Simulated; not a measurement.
# NaNbN: a trial structure relaxed

Aim: relax NaNbN from this start, KZnP type (P6_3/mmc, No. 194), and see where it ends.

Method: DFT PBE, scalar-relativistic, plane waves, PAW.

2 further runs of the same task are left out: 2 set aside as unsound or not needed. Runs told in other sessions of the task aren't counted.

### 1 The starting structure

The structure is hexagonal, space group P6_3/mmc (No. 194). The conventional cell has a = 3.494 Å, b = 3.494 Å, c = 8.663 Å, α = 90.00°, β = 90.00°, γ = 120.00°. Around Na (site symmetry -6m2) lie 3 N at 2.02 Å. Around Nb (site symmetry -3m) lie 6 Na at 2.96 Å and 6 N at 2.96 Å. N (site symmetry -6m2) has 3 Na at 2.02 Å and 6 Nb at 2.96 Å in its first shell of neighbours.

Coordinates:

```cif
data_structure
_symmetry_space_group_name_H-M 'P 1'
_symmetry_Int_Tables_number 1
_cell_length_a 3.4943
_cell_length_b 3.4943
_cell_length_c 8.6631
_cell_angle_alpha 90.000
_cell_angle_beta 90.000
_cell_angle_gamma 120.000
_cell_volume 91.60
loop_
_atom_site_label
_atom_site_type_symbol
_atom_site_fract_x
_atom_site_fract_y
_atom_site_fract_z
_atom_site_occupancy
Na1 Na 0.33333 0.66667 0.75000 1
Na2 Na 0.66667 0.33333 0.25000 1
Nb1 Nb 0.00000 0.00000 0.00000 1
Nb2 Nb 0.00000 0.00000 0.50000 1
N1 N 0.33333 0.66667 0.25000 1
N2 N 0.66667 0.33333 0.75000 1
```

### 2 Quick check of gap, pressure and forces

Contents of input.yaml:

```yaml
crystal:
  lattice:
    - [3.4942701023, 0.0, 0.0]
    - [-1.7471350512, 3.0261266763, 0.0]
    - [0.0, 0.0, 8.6630595289]
  atoms:
    - { symbol: Na, position: [0.3333333333, 0.6666666667, 0.75] }
    - { symbol: Na, position: [0.6666666667, 0.3333333333, 0.25] }
    - { symbol: Nb, position: [0.0, 0.0, 0.0] }
    - { symbol: Nb, position: [0.0, 0.0, 0.5] }
    - { symbol: "N", position: [0.3333333333, 0.6666666667, 0.25] }
    - { symbol: "N", position: [0.6666666667, 0.3333333333, 0.75] }
basis:
  ecutwfc: 420
kpoints:
  mp_grid: { grid: [6, 6, 2] }
hamiltonian:
  xc: pbe
scf:
  occupations: { method: gaussian, width: 0.1 }
  lower_state_search: "off"
output:
  forces: true
  stress: true
  eigenvalues: true
```

Run with:

```sh
> dft run input.yaml --threads 1 --pin off --max-ram 2560MiB --backend cpu --events-out ev --progress --plain --runs-dir out
```

The program printed, shortened:

```text
[...]
SCF converged after 8 iterations
Free energy (F): -12835.680066 eV
[...]
E sigma→0 (E₀):  -12835.669065 eV
Entropy (-TS):   -0.022002 eV (-3.667 meV/atom)
Fermi energy:    10.203374 eV
[...]
--- Forces (eV/Å), atoms counted from 1 ---
  atom   1  Na    -0.00000000    -0.00000000     0.00000000
  atom   2  Na     0.00000000     0.00000000     0.00000000
  atom   3  Nb     0.00000000    -0.00000000    -0.00000000
  atom   4  Nb     0.00000000    -0.00000000     0.00000000
  atom   5  N     -0.00000000    -0.00000000     0.00000000
  atom   6  N      0.00000000     0.00000000     0.00000000
[...]
--- Stress (GPa, compression-positive) ---
        2.203695       0.000000       0.000000
        0.000000       2.203695       0.000000
        0.000000       0.000000     -21.237511
  P = ⅓ Tr σ = -5.6100 GPa (-56.100 kbar)
--- Band table (eV; the first three rows and the last of 14) ---
[...]
```

Wall time 2.4 s (1 thread of Arm Neoverse V1, shared host); peak memory 0.34 GiB.

The probe gives pressure -5.6 GPa, largest force 0.00 eV/Å, gap on this mesh none (metal). With stress or forces this large, a rough relaxation on a coarse mesh goes ahead of the careful one.

[end of part 1 of 4]
